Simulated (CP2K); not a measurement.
# PM3 run of SiNH4O2 (SMILES N[Si](O)O)

Aim: the vertical ionisation energy of SiNH4O2 at PM3, from 2 runs. 

Program for the calculation: CP2K 2026.2.

### 1 The molecule

SiNH4O2 has 8 atoms, charge 0, and is taken as a doublet. SMILES: `N[Si](O)O`. Geometry: relaxed at PBE0-D4/def2-TZVP. This is one conformer, not always the lowest.

Bond lengths: N1–Si2 1.700 Å, Si2–O3 1.651 Å, Si2–O4 1.651 Å, N1–H5 1.006 Å, N1–H6 1.006 Å, O3–H7 0.958 Å, O4–H8 0.958 Å. Angles: N1–Si2–O3 104.3°, N1–Si2–O4 104.3°, O3–Si2–O4 116.1°, Si2–N1–H5 120.9°, Si2–N1–H6 120.9°, Si2–O3–H7 115.7°, Si2–O4–H8 115.7°, H5–N1–H6 112.9°.

### 2 A single-point energy at PM3

Contents of qs.inp:

```
&GLOBAL
  PROJECT qs
  RUN_TYPE ENERGY
  PRINT_LEVEL MEDIUM
&END

&FORCE_EVAL
  METHOD Quickstep
  &DFT
    MULTIPLICITY 2
    SPIN_POLARIZED T
    &QS
      METHOD PM3
      EPS_DEFAULT 1.0E-10
      &SE
        &COULOMB
          CUTOFF [angstrom] 50
          RC_RANGE [angstrom] 0
        &END
        &EXCHANGE
          CUTOFF [angstrom] 50
          RC_RANGE [angstrom] 0
        &END
      &END
    &END
    # no periodic images
    &POISSON
      PERIODIC NONE
      POISSON_SOLVER ANALYTIC
    &END
    # self-consistent field
    &SCF
      SCF_GUESS ATOMIC
      EPS_SCF 1.0E-06
      MAX_SCF 30
      &OT
        MINIMIZER DIIS
        PRECONDITIONER FULL_ALL
      &END
      &OUTER_SCF
        EPS_SCF 1.0E-06
        MAX_SCF 8
      &END
    &END
    # extra output
    &PRINT
      &MOMENTS
        PERIODIC F
        REFERENCE COM
        MAX_MOMENT 1
      &END
      &MO_CUBES
        NLUMO 5
        NHOMO -1
        WRITE_CUBE F
      &END
      &HIRSHFELD OFF
      &END
    &END
  &END
  &SUBSYS
    &CELL
      ABC 19.7 20.3 16.7
      PERIODIC NONE
    &END
    &COORD
      N     -0.498000     1.267000     0.129300
      Si     0.096000    -0.243600    -0.376000
      O      1.641600    -0.288300     0.202600
      O     -0.956500    -1.334700     0.277900
      H      0.071200     2.094000     0.065100
      H     -1.483600     1.467400     0.110500
      H      2.250900    -0.848000    -0.280900
      H     -1.029400    -2.171000    -0.184200
    &END
    &TOPOLOGY
      &CENTER_COORDINATES
      &END
    &END
  &END
&END
```

Launch:

```sh
$ OMP_NUM_THREADS=1 cp2k.psmp -i qs.inp -o qs.out
```

The program printed:

```text
CP2K| version string:                                       CP2K version 2026.2
[...]
 GLOBAL| Method name                                                        CP2K
[...]
 GLOBAL| Run type                                                         ENERGY
[...]
                             - Atoms:                                          8
[...]
                             - Spherical basis functions:                     20
[...]
 Number of electrons:                                                         13
[...]
     1 OT DIIS     0.15E+00    0.1     0.21215589       -28.4873692914 -2.85E+01
[...]
    16 OT DIIS     0.15E+00    0.1     0.00000059       -32.5862059939 -6.25E-10
  *** SCF run converged in    16 steps ***
  Core-core repulsion energy [eV]:                           1422.96711681069132
  Core Hamiltonian energy [eV]:                             -1451.54347678663294
  Two-electron integral energy [eV]:                        -1716.27879950462284
  Electronic energy [eV]:                                   -2309.68287653894413
  Total energy [eV]:                                         -886.71575972825315
  Atomic reference energy [eV]:                               880.18293525674414
  Heat of formation [kcal/mol]:                              -150.65052313864589
[...]
 SE_DIPOLE| Moment [Debye]          0.01635478       0.09405183       1.93996381
 SE_DIPOLE| Derivative [a.u.]       0.00000000       0.00000000       0.00000000
 *** WARNING in qs_scf_post_se.F:140 :: Printing of MO cube files not ***
 *** implemented for Semi-Empirical method.                           ***
 ENERGY| Total FORCE_EVAL ( QS ) energy [hartree]            -32.586205993878856
[...]
```

Wall time 6.6 s (1 thread of AMD EPYC, shared host); peak memory 0.2 GiB.

### 3 The singlet cation, same level

Contents of molecule.inp:

```
&FORCE_EVAL
  METHOD Quickstep
  &DFT
    CHARGE 1
    MULTIPLICITY 1
    &QS
      METHOD PM3
      EPS_DEFAULT 1.0E-10
      &SE
        &COULOMB
          CUTOFF [angstrom] 50
          RC_RANGE [angstrom] 0
        &END
        &EXCHANGE
          CUTOFF [angstrom] 50
          RC_RANGE [angstrom] 0
        &END
      &END
    &END
    # cluster boundary conditions
    &POISSON
      PERIODIC NONE
      POISSON_SOLVER ANALYTIC
    &END
    # self-consistent field
    &SCF
      SCF_GUESS ATOMIC
      EPS_SCF 1.0E-06
      MAX_SCF 30
      &OT ON
        MINIMIZER DIIS
        PRECONDITIONER FULL_ALL
      &END
      &OUTER_SCF
        EPS_SCF 1.0E-06
        MAX_SCF 8
      &END
    &END
    &PRINT
      &MOMENTS
        PERIODIC F
        REFERENCE COM
        MAX_MOMENT 1
      &END
      &MO_CUBES
        NLUMO 5
        NHOMO -1
        WRITE_CUBE F
      &END
      &HIRSHFELD OFF
      &END
    &END
  &END
  &SUBSYS
    # vacuum box
    &CELL
      ABC [angstrom] 19.7 20.3 16.7
      PERIODIC NONE
    &END
    &COORD
      N     -0.498000     1.267000     0.129300
      Si     0.096000    -0.243600    -0.376000
      O      1.641600    -0.288300     0.202600
      O     -0.956500    -1.334700     0.277900
      H      0.071200     2.094000     0.065100
      H     -1.483600     1.467400     0.110500
      H      2.250900    -0.848000    -0.280900
      H     -1.029400    -2.171000    -0.184200
    &END
    &TOPOLOGY
      &CENTER_COORDINATES
      &END
    &END
  &END
&END

&GLOBAL
  PROJECT_NAME molecule
  RUN_TYPE ENERGY
  PRINT_LEVEL MEDIUM
&END
```

Launch:

```sh
$ OMP_NUM_THREADS=1 cp2k.psmp molecule.inp > molecule.out
```

The program printed:

```text
CP2K| version string:                                       CP2K version 2026.2
[...]
 GLOBAL| Method name                                                        CP2K
[...]
 GLOBAL| Run type                                                         ENERGY
[...]
                             - Atoms:                                          8
[...]
                             - Spherical basis functions:                     20
[...]
 Number of electrons:                                                         24
[...]
     1 OT DIIS     0.15E+00    0.1     0.44302672       -28.0894072096 -2.81E+01
[...]
     9 OT DIIS     0.15E+00    0.0     0.00000030       -32.3418567481 -7.89E-11
  *** SCF run converged in     9 steps ***
  Core-core repulsion energy [eV]:                           1422.96711681069132
  Core Hamiltonian energy [eV]:                             -1423.02486285529494
  Two-electron integral energy [eV]:                        -1760.01786512431977
  Electronic energy [eV]:                                   -2303.03379541745471
  Total energy [eV]:                                         -880.06667860676362
  Atomic reference energy [eV]:                               880.18293525674414
  Heat of formation [kcal/mol]:                                 2.68094225006219
[...]
 SE_DIPOLE| Moment [Debye]          0.16820241      -0.08689926       4.68034408
 SE_DIPOLE| Derivative [a.u.]       0.00000000       0.00000000       0.00000000
 *** WARNING in qs_scf_post_se.F:140 :: Printing of MO cube files not ***
 *** implemented for Semi-Empirical method.                           ***
 ENERGY| Total FORCE_EVAL ( QS ) energy [hartree]            -32.341856748116868
[...]
```

Run time: 4.8 s. Hardware: 1 thread of AMD EPYC, shared host; peak memory 0.2 GiB.

### 4 Outcome

Level: PM3.

```
                                          quantity            value
                     doublet SiNH4O2: total energy     -32.58621 Eh
                    doublet SiNH4O2: dipole moment           1.94 D
                doublet SiNH4O2: heat of formation  -150.7 kcal/mol
                      singlet cation: total energy     -32.34186 Eh
                 singlet cation: heat of formation     2.7 kcal/mol
vertical ionisation energy (to the singlet cation)         6.649 eV
```

In words: Removing an electron at fixed nuclei costs 6.65 eV (642 kJ/mol). Only the singlet of the ionised species was computed; a triplet could lie lower.
